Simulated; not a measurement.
**ZnHgO2: from a guess to a relaxed structure**

Where does this trial cell of ZnHgO2 go when cell and atoms are let free?

Program: an electronic-structure code. Level of theory: DFT PBE, scalar-relativistic, plane waves, PAW. These are calculated values, not measurements.

### 1 The system as given

The structure is cubic, space group Fd-3m (No. 227). The conventional cell has a = 7.983 Å, b = 7.983 Å, c = 7.983 Å, α = 90.00°, β = 90.00°, γ = 90.00°. Around Zn (site symmetry -43m) lie 12 O at 3.31 Å and 4 Zn at 3.46 Å and 4 Hg at 3.46 Å. Hg (site symmetry -43m) is surrounded by 4 O at 1.73 Å. Around O (site symmetry -3m) lie 2 Hg at 1.73 Å.

Coordinates:

```cif
data_structure
_symmetry_space_group_name_H-M 'P 1'
_symmetry_Int_Tables_number 1
_cell_length_a 5.6447
_cell_length_b 5.6447
_cell_length_c 5.6447
_cell_angle_alpha 60.000
_cell_angle_beta 60.000
_cell_angle_gamma 60.000
_cell_volume 127.18
loop_
_atom_site_label
_atom_site_type_symbol
_atom_site_fract_x
_atom_site_fract_y
_atom_site_fract_z
_atom_site_occupancy
Zn1 Zn 0.25000 0.25000 0.25000 1
Zn2 Zn 0.00000 0.00000 0.00000 1
Hg1 Hg 0.75000 0.75000 0.75000 1
Hg2 Hg 0.50000 0.50000 0.50000 1
O1 O 0.62500 0.62500 0.62500 1
O2 O 0.62500 0.62500 0.12500 1
O3 O 0.62500 0.12500 0.62500 1
O4 O 0.12500 0.62500 0.62500 1
```

The cell is invented: random cell by space group and Wyckoff sites (Fd-3m, No. 227). The dimensions are guesses.

### 2 A first look at the guess

Contents of input.yaml:

```yaml
crystal:
  lattice:
    - [0.0, 3.99139413, 3.99139413]
    - [3.99139413, 0.0, 3.99139413]
    - [3.99139413, 3.99139413, 0.0]
  atoms:
    - { symbol: Zn, position: [0.25, 0.25, 0.25] }
    - { symbol: Zn, position: [0.0, 0.0, 0.0] }
    - { symbol: Hg, position: [0.75, 0.75, 0.75] }
    - { symbol: Hg, position: [0.5, 0.5, 0.5] }
    - { symbol: O, position: [0.625, 0.625, 0.625] }
    - { symbol: O, position: [0.625, 0.625, 0.125] }
    - { symbol: O, position: [0.625, 0.125, 0.625] }
    - { symbol: O, position: [0.125, 0.625, 0.625] }
basis:
  ecutwfc: 420
kpoints:
  mp_grid: { grid: [4, 4, 4] }
hamiltonian:
  xc: pbe
scf:
  occupations: { method: gaussian, width: 0.1 }
  lower_state_search: "off"
output:
  forces: true
  stress: true
  eigenvalues: true
```

Command:

```console
dft run input.yaml --threads 1 --pin off --max-ram 2560MiB --backend cpu --events-out ev --progress --plain --runs-dir out
```

The program printed, shortened:

```text
[...]
SCF converged after 9 iterations
Free energy (F): -36506.235209 eV
[...]
E sigma→0 (E₀):  -36506.231197 eV
Entropy (-TS):   -0.008024 eV (-1.003 meV/atom)
Fermi energy:    9.120917 eV
[...]
--- Forces (eV/Å), atoms counted from 1 ---
  atom   1  Zn     0.00000000     0.00000000     0.00000000
  atom   2  Zn    -0.00000000    -0.00000000     0.00000000
  atom   3  Hg     0.00000000     0.00000000     0.00000000
  atom   4  Hg     0.00000000    -0.00000000    -0.00000000
  atom   5  O      0.00000000    -0.00000000     0.00000000
  atom   6  O      0.00000000    -0.00000000     0.00000000
  atom   7  O      0.00000000    -0.00000000    -0.00000000
  atom   8  O      0.00000000    -0.00000000    -0.00000000
[...]
--- Stress (GPa, compression-positive) ---
       72.308674      -0.000000       0.000000
        0.000000      72.308674      -0.000000
        0.000000      -0.000000      72.308674
  P = ⅓ Tr σ = 72.3087 GPa (723.087 kbar)
--- Band table (eV; the first three rows and the last of 8) ---
[...]
```

It took 8.1 s on 1 thread of AMD EPYC (Zen 3), shared host; peak memory 0.43 GiB.

From the probe: pressure 72.3 GPa, largest force 0.00 eV/Å, gap on this mesh none (metal). A guess like this is first relaxed loosely on the coarse mesh.

(Continued in part 2 of 3.)
